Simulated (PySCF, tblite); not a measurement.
# C₅H₁₂N₂SeSi: geometry, infrared bands and NMR shifts

Aim: predict the infrared bands and NMR shifts of C₅H₁₂N₂SeSi (`CN(C)C[Si@](C)([SeH])C#N`).

The runs use tblite 0.8.0 and PySCF 2.14.0, with density-fitted response routines of our own; the level of theory stands in each step. All values are computed, except where a source is named. Atoms are numbered from 0 throughout.

## 1. Starting geometry

21 atoms, charge 0, multiplicity 1; geometry from: force field or distance geometry start.

Bonds of the start (Å): C0–N1 1.46, N1–C2 1.47, N1–C3 1.48, C3–Si4 1.87, Si4–C5 1.86, Si4–Se6 2.29, Si4–C7 1.81, C7–N8 1.17, C0–H9 1.12, C0–H10 1.11, C0–H11 1.12, C2–H12 1.09, C2–H13 1.12, C2–H14 1.11, C3–H15 1.12, C3–H16 1.12, C5–H17 1.11, C5–H18 1.11, C5–H19 1.11, Se6–H20 1.54.

## 2. Geometry optimisation with GFN2-xTB

What the job is given:

```
{"job": {"kind": "relax", "xc": "GFN2-xTB", "basis": "xTB"}, "charge": 0, "multiplicity": 1}
C     -2.086600     1.508600     0.303100
N     -1.249000     0.462600    -0.282000
C     -2.047800    -0.748900    -0.516600
C     -0.115800     0.167600     0.625300
Si     1.370100    -0.466300    -0.322900
C      2.900500    -0.243900     0.707100
Se     1.599600     0.739600    -2.259300
C      1.195300    -2.222400    -0.725800
N      1.078000    -3.353000    -0.983400
H     -2.955200     1.729000    -0.366400
H     -1.519700     2.453000     0.405300
H     -2.489200     1.208900     1.304300
H     -1.449800    -1.534100    -0.988700
H     -2.879100    -0.511100    -1.227700
H     -2.494900    -1.134800     0.426200
H      0.233500     1.084500     1.157900
H     -0.392100    -0.571200     1.425400
H      3.036300     0.826500     0.948400
H      2.800100    -0.817700     1.657000
H      3.794500    -0.606500     0.153700
H      1.662300     2.046700    -1.441200
```

Run with:

```bash
$ OMP_NUM_THREADS=1 python probes_run.py task.json out
```

The driver reads the jobs from task.json and runs them one after another.

Standard output:

```text
step      E/eV     max force
  0    -748.58787    3.801
  1    -748.45974   10.676
  2    -748.82706    0.634
  3    -748.85775    0.403
  4    -748.88679    0.393
  5    -748.89650    0.374
  6    -748.91899    0.179
  7    -748.92134    0.133
  8    -748.92416    0.131
  9    -748.92595    0.145
 10    -748.92850    0.156
 11    -748.93102    0.136
 12    -748.93390    0.139
 13    -748.93665    0.146
 14    -748.93931    0.142
 15    -748.94185    0.154
 16    -748.94438    0.109
 17    -748.94696    0.124
 18    -748.94954    0.132
 19    -748.95188    0.128
 20    -748.95376    0.098
 21    -748.95528    0.097
 22    -748.95683    0.129
 23    -748.95856    0.142
 24    -748.96022    0.117
 25    -748.96151    0.072
 26    -748.96243    0.056
 27    -748.96313    0.075
 28    -748.96370    0.068
 29    -748.96416    0.057
 30    -748.96457    0.047
 31    -748.96505    0.070
 32    -748.96563    0.090
 33    -748.96622    0.077
 34    -748.96673    0.056
 35    -748.96724    0.055
 36    -748.96786    0.092
 37    -748.96865    0.121
 38    -748.96964    0.122
 39    -748.97078    0.097
 40    -748.97207    0.079
 41    -748.97349    0.100
 42    -748.97490    0.120
 43    -748.97622    0.115
 44    -748.97753    0.087
 45    -748.97892    0.100
 46    -748.98054    0.104
 47    -748.98282    0.125
 48    -748.98646    0.180
 49    -748.99230    0.235
 50    -748.99934    0.254
 51    -748.99627    0.471
 52    -749.00411    0.364
 53    -749.01092    0.291
 54    -749.01512    0.139
 55    -749.02067    0.435
 56    -749.02606    0.297
 57    -749.03660    0.174
 58    -749.04322    0.196
 59    -749.05019    0.170
 60    -749.05397    0.223
 61    -749.05872    0.216
 62    -749.06368    0.177
 63    -749.07012    0.160
 64    -749.07499    0.159
 65    -749.08137    0.152
 66    -749.08749    0.179
 67    -749.09072    0.128
 68    -749.09357    0.341
 69    -749.09708    0.176
 70    -749.10008    0.102
 71    -749.10284    0.105
 72    -749.10523    0.116
 73    -749.10765    0.099
 74    -749.10935    0.090
 75    -749.11044    0.107
 76    -749.11136    0.103
 77    -749.11249    0.100
 78    -749.11362    0.095
 79    -749.11473    0.079
 80    -749.11588    0.088
 81    -749.11709    0.111
 82    -749.11819    0.115
 83    -749.11912    0.099
 84    -749.12009    0.076
 85    -749.12128    0.084
 86    -749.12256    0.076
 87    -749.12362    0.067
 88    -749.12440    0.064
 89    -749.12503    0.050
 90    -749.12559    0.052
 91    -749.12609    0.051
 92    -749.12655    0.048
 93    -749.12698    0.046
 94    -749.12738    0.033
 95    -749.12770    0.030
 96    -749.12795    0.038
 97    -749.12818    0.036
 98    -749.12845    0.032
 99    -749.12876    0.056
100    -749.12914    0.085
101    -749.12953    0.084
102    -749.12984    0.047
103    -749.13002    0.029
104    -749.13014    0.024
105    -749.13025    0.031
106    -749.13035    0.027
107    -749.13042    0.057
108    -749.13052    0.022
109    -749.13064    0.043
110    -749.13077    0.051
111    -749.13098    0.038
112    -749.13123    0.031
113    -749.13147    0.030
114    -749.13164    0.034
115    -749.13181    0.032
116    -749.13201    0.035
117    -749.13223    0.035
118    -749.13238    0.023
119    -749.13245    0.021
120    -749.13251    0.019
121    -749.13259    0.021
122    -749.13271    0.033
123    -749.13288    0.036
124    -749.13303    0.027
125    -749.13314    0.024
126    -749.13323    0.025
127    -749.13334    0.033
128    -749.13345    0.030
129    -749.13354    0.018
130    -749.13360    0.015
131    -749.13365    0.019
132    -749.13368    0.023
133    -749.13371    0.016
134    -749.13372    0.006
```

The steps of the relaxation: (not every step is listed) (the energy doesn't fall at every step)

```
step  energy from step 0 (eV)  largest force (eV/Å)
   0                   0.0000                3.8014
   1                   0.1281               10.6758
   2                  -0.2392                0.6344
   3                  -0.2699                0.4029
   4                  -0.2989                0.3931
   5                  -0.3086                0.3739
   6                  -0.3311                0.1789
   7                  -0.3335                0.1335
   8                  -0.3363                0.1312
  20                  -0.3659                0.0977
  32                  -0.3778                0.0898
  44                  -0.3897                0.0873
  56                  -0.4382                0.2967
  68                  -0.5057                0.3411
  80                  -0.5280                0.0884
  92                  -0.5387                0.0475
 104                  -0.5423                0.0243
 116                  -0.5441                0.0345
 128                  -0.5456                0.0302
 129                  -0.5457                0.0177
 130                  -0.5457                0.0154
 131                  -0.5458                0.0192
 132                  -0.5458                0.0228
 133                  -0.5458                0.0163
 134                  -0.5459                0.0064
```

Close pairs (by a distance rule), those that changed most:

```
   bond  before (Å)  after (Å)  change (Å)
Se6–H20       1.543      1.448      -0.096
 Si4–C7       1.810      1.879      +0.069
 C3–Si4       1.873      1.924      +0.051
 Si4–C5       1.858      1.899      +0.041
 C2–H13       1.119      1.089      -0.030
  C0–H9       1.119      1.089      -0.029
 C5–H18       1.114      1.085      -0.029
  N1–C3       1.481      1.454      -0.027
```

The end geometry stands in the next job.

## 3. Vibrational analysis with GFN2-xTB

What the job is given:

```
{"job": {"kind": "ir", "xc": "GFN2-xTB", "basis": "xTB"}, "charge": 0, "multiplicity": 1}
C     -2.044195     1.571591     0.366333
N     -1.136384     0.591670    -0.201380
C     -1.858807    -0.543219    -0.744740
C     -0.114772     0.165673     0.741353
Si     1.445578    -0.457099    -0.197209
C      3.062890    -0.274086     0.780410
Se     1.383741     0.754449    -2.131926
C      1.224465    -2.286961    -0.563044
N      1.076252    -3.396324    -0.806684
H     -2.748992     1.889937    -0.400807
H     -1.476052     2.440935     0.694544
H     -2.611079     1.174758     1.219978
H     -1.159080    -1.223598    -1.229340
H     -2.572428    -0.191756    -1.488482
H     -2.402015    -1.099555     0.031930
H      0.181458     1.030426     1.337589
H     -0.494795    -0.593938     1.437473
H      3.249732     0.766135     1.030262
H      3.037670    -0.846633     1.702221
H      3.901198    -0.629383     0.189337
H      0.046695     1.173924    -1.768289
```

Standard output:

```text
mode    cm-1     km/mol
  1      54.6      2.95
  2      65.3      3.94
  3      77.0      3.26
  4      93.4      0.03
  5      99.7      5.90
  6     112.6      3.10
  7     124.2      2.52
  8     163.1      4.55
  9     212.4      3.02
 10     231.0      1.03
 11     242.0      3.91
 12     302.7      1.20
 13     319.4      0.38
 14     353.3     28.04
 15     379.1     16.59
 16     393.3     22.25
 17     403.3     19.35
 18     447.6      7.26
 19     593.4     52.40
 20     624.8     76.93
 21     709.9     41.96
 22     761.5     48.59
 23     787.9     46.38
 24     827.9    169.09
 25     838.1     95.38
 26     887.5     32.50
 27    1040.6      4.58
 28    1056.1     11.03
 29    1079.3      4.95
 30    1115.9      8.27
 31    1164.1      4.99
 32    1248.6     31.48
 33    1262.4      5.24
 34    1301.8      9.65
 35    1363.2     14.37
 36    1416.5      0.84
 37    1428.8      0.34
 38    1458.8      0.12
 39    1465.0      1.29
 40    1471.7      0.67
 41    1482.1      2.86
 42    1486.9      4.16
 43    1492.6      3.89
 44    1495.8      5.76
 45    1943.2     21.87
 46    2340.3     45.22
 47    2865.6     36.60
 48    2883.3     14.27
 49    2890.2    168.57
 50    2974.0     25.22
 51    3011.9     21.56
 52    3015.5     17.26
 53    3019.0     33.09
 54    3022.1     39.72
 55    3039.0     11.52
 56    3044.4     18.66
 57    3048.1     14.63
```

Which atoms move in the most intense modes:

```
cm⁻¹  km/mol                                  atoms
 593    52.4             Si4 38 %, N8 26 %, C7 17 %
 625    76.9                               H20 86 %
 762    48.6   C5 27 %, Si4 25 %, C3 13 %, H15 11 %
 788    46.4  H16 18 %, H18 17 %, C3 17 %, H15 15 %
 828   169.1  H18 31 %, H19 19 %, C5 14 %, Si4 11 %
 838    95.4  H17 29 %, H19 25 %, C5 13 %, Si4 11 %
2340    45.2                       C7 57 %, N8 43 %
2890   168.6                     H11 46 %, H14 45 %
```

## 4. Shielding tensors: PBE0/pcSseg-1

Settings changed since step 3:

```diff
@@ -1,2 +1,2 @@
-{"job": {"kind": "ir", "xc": "GFN2-xTB", "basis": "xTB"}, "charge": 0, "multiplicity": 1}
+{"job": {"kind": "nmr", "xc": "PBE0", "basis": "pcSseg-1"}, "charge": 0, "multiplicity": 1}
 C     -2.044195     1.571591     0.366333
```

Method: GIAO PBE0/pcSseg-1 NMR shielding, non-relativistic, gas phase.

Standard output:

```text
coarse grid: 79552 points
cycle   1  E = -2997.1798364131  dE = -1.750e-01  |g| = 8.136e-01  |ddm| = 4.256e+00
cycle   2  E = -2997.0907358697  dE =  8.910e-02  |g| = 8.855e-01  |ddm| = 1.021e+00
cycle   3  E = -2997.2085299848  dE = -1.178e-01  |g| = 4.759e-01  |ddm| = 8.060e-01
cycle   4  E = -2997.2557352491  dE = -4.721e-02  |g| = 7.723e-02  |ddm| = 2.818e-01
cycle   5  E = -2997.2569569551  dE = -1.222e-03  |g| = 1.865e-02  |ddm| = 7.198e-02
cycle   6  E = -2997.2570398113  dE = -8.286e-05  |g| = 5.661e-03  |ddm| = 2.345e-02
cycle   7  E = -2997.2570461067  dE = -6.295e-06  |g| = 1.812e-03  |ddm| = 6.113e-03
final grid: 167488 points
cycle   8  E = -2997.2569353094  dE =  4.711e-07  |g| = 2.641e-03  |ddm| = 5.241e-03
cycle   9  E = -2997.2569332072  dE =  2.102e-06  |g| = 4.100e-03  |ddm| = 5.645e-03
cycle  10  E = -2997.2569367482  dE = -3.541e-06  |g| = 2.933e-04  |ddm| = 3.537e-03
cycle  11  E = -2997.2569367669  dE = -1.876e-08  |g| = 1.025e-04  |ddm| = 2.691e-04
cycle  12  E = -2997.2569367691  dE = -2.158e-09  |g| = 1.948e-05  |ddm| = 7.398e-05
cycle  13  E = -2997.2569367692  dE = -8.959e-11  |g| = 4.607e-06  |ddm| = 1.807e-05
converged SCF energy = -2997.2569367692

GIAO shielding tensors (ppm)
atom      isotropic    diamagn.    paramagn.     s11        s22        s33       span
  0 C      136.101     246.430    -110.329    105.828    116.450    186.025     80.197
  1 N      217.725     323.230    -105.505    190.268    217.557    245.350     55.082
  2 C      140.191     250.312    -110.120    113.208    124.863    182.503     69.295
  3 C      138.725     255.659    -116.934    118.314    121.633    176.229     57.915
  4 Si     349.475     880.100    -530.625    287.827    354.661    405.937    118.110
  5 C      185.333     252.700     -67.367    172.489    188.993    194.516     22.027
  6 Se    2298.306    3003.906    -705.600   2080.042   2250.154   2564.723    484.681
  7 C       58.151     264.396    -206.246    -60.123    -56.237    290.812    350.935
  8 N      -91.417     338.364    -429.780   -280.772   -267.793    274.316    555.087
  9 H       29.142      30.012      -0.870     24.623     26.172     36.631     12.008
 10 H       29.291      30.808      -1.518     24.508     27.025     36.338     11.830
 11 H       29.343      29.957      -0.614     25.497     26.358     36.173     10.676
 12 H       28.966      33.442      -4.476     23.800     29.643     33.455      9.655
 13 H       29.479      31.660      -2.181     25.456     26.248     36.733     11.276
 14 H       29.905      32.030      -2.124     26.612     26.962     36.140      9.528
 15 H       30.207      35.082      -4.876     24.627     29.848     36.144     11.518
 16 H       29.894      34.440      -4.546     26.477     29.100     34.106      7.629
 17 H       31.407      30.027       1.379     26.614     29.258     38.349     11.735
 18 H       31.185      29.294       1.891     26.237     28.278     39.039     12.802
 19 H       30.727      26.700       4.026     25.918     28.458     37.804     11.886
 20 H       26.734      32.767      -6.033     12.843     21.286     46.072     33.229
```

Wall time 71 s (1 thread of Arm Neoverse V1, shared host); peak memory 1.1 GiB.

The references, computed at this level on geometries of the same kind, shield at (ppm): 1H TMS 31.72, 13C TMS 186.9, 29Si TMS 349.2, 15N NH3 267.7, 77Se Me2Se 1758. Their shielding less the atom's gives the shift. The references are single molecules in the gas phase, so shifts against H2O, NH3, PH3, H3PO4 or CFCl3 are not on the usual liquid scales and can be off by tens of ppm. Atoms listed in one row are averaged.

```
                      atoms                                environment  σ (ppm)  δ (ppm)
                         C7                             nitrile carbon     58.2    128.8
                     C0, C2                  methyl carbon bonded to N    138.1     48.8
                         C3                 sp3 CH2 bonded to N and Si    138.7     48.2
                         C5                 methyl carbon bonded to Si    185.3      1.6
                        H20        hydrogen on a selenium bonded to Si    26.73     4.98
H9, H10, H11, H12, H13, H14    hydrogen on a methyl carbon bonded to N    29.35     2.36
                        H16  hydrogen on an sp3 CH2 bonded to N and Si    29.89     1.82
                        H15  hydrogen on an sp3 CH2 bonded to N and Si    30.21     1.51
              H17, H18, H19   hydrogen on a methyl carbon bonded to Si    31.11     0.61
                         N8                           nitrile nitrogen    -91.4    359.1
                         N1                             amine nitrogen    217.7     50.0
                        Si4                  silicon bonded to 3 C, Se    349.5     -0.3
                        Se6                   selenium bonded to Si, H     2298     -540
```

The run also stored atomic charges by several schemes (e):

```
 atoms  Mulliken    IAO  Hirshfeld  ESP fit
C0, C2     -0.10  -0.30      -0.07    -0.30
    N1     -0.64  -0.23      -0.07    -0.07
    C3     -0.33  -0.42      -0.11    -0.54
   Si4      1.02   0.90       0.38     0.49
    C5     -0.61  -0.71      -0.20    -0.61
   Se6     -0.46  -0.26      -0.12    -0.31
    C7     -0.21  -0.17      -0.04     0.21
    N8     -0.21  -0.20      -0.20    -0.41
```

Mayer bond orders: C0–N1 0.96, N1–C2 0.95, N1–C3 0.95, C3–Si4 0.89, Si4–C5 1.00, Si4–Se6 1.04, Si4–C7 0.78, C7–N8 2.91.

## 5. Summary of results

| quantity | value |
| --- | --- |
| strongest single infrared mode (GFN2-xTB) | 828 cm⁻¹, 169 km/mol |
| zero-point energy (GFN2-xTB) | 101.5 kcal/mol |
| 13C shifts against TMS (PBE0/pcSseg-1, means over atoms taken as alike) | 128.8, 48.8, 48.2, 1.6 ppm |
| 1H shifts against TMS (PBE0/pcSseg-1, means over atoms taken as alike) | 4.98, 2.36, 1.82, 1.51, 0.61 ppm |
| 15N shifts against NH3 (PBE0/pcSseg-1) | 359.1, 50.0 ppm |
| 29Si shifts against TMS (PBE0/pcSseg-1) | -0.3 ppm |
| 77Se shifts against Me2Se (PBE0/pcSseg-1) | -540 ppm |

In words: Relaxing lowered the energy by 0.546 eV in 134 steps; the close pair that moved most is Se6–H20, from 1.543 to 1.448 Å. No mode is imaginary among the 57: a minimum at this level. The strongest single mode, at 828 cm⁻¹, is spread over several atoms, H18, H19, C5, Si4 among them. Unscaled tight-binding wavenumbers are off by several per cent, some by more. Its intensities can rank the bands wrongly. At PBE0/pcSseg-1: Shielding is most anisotropic at N8 (span 555 ppm, paramagnetic term -430 ppm). Spin-orbit coupling is left out, which matters for shieldings and couplings at and beside the heavy atoms.
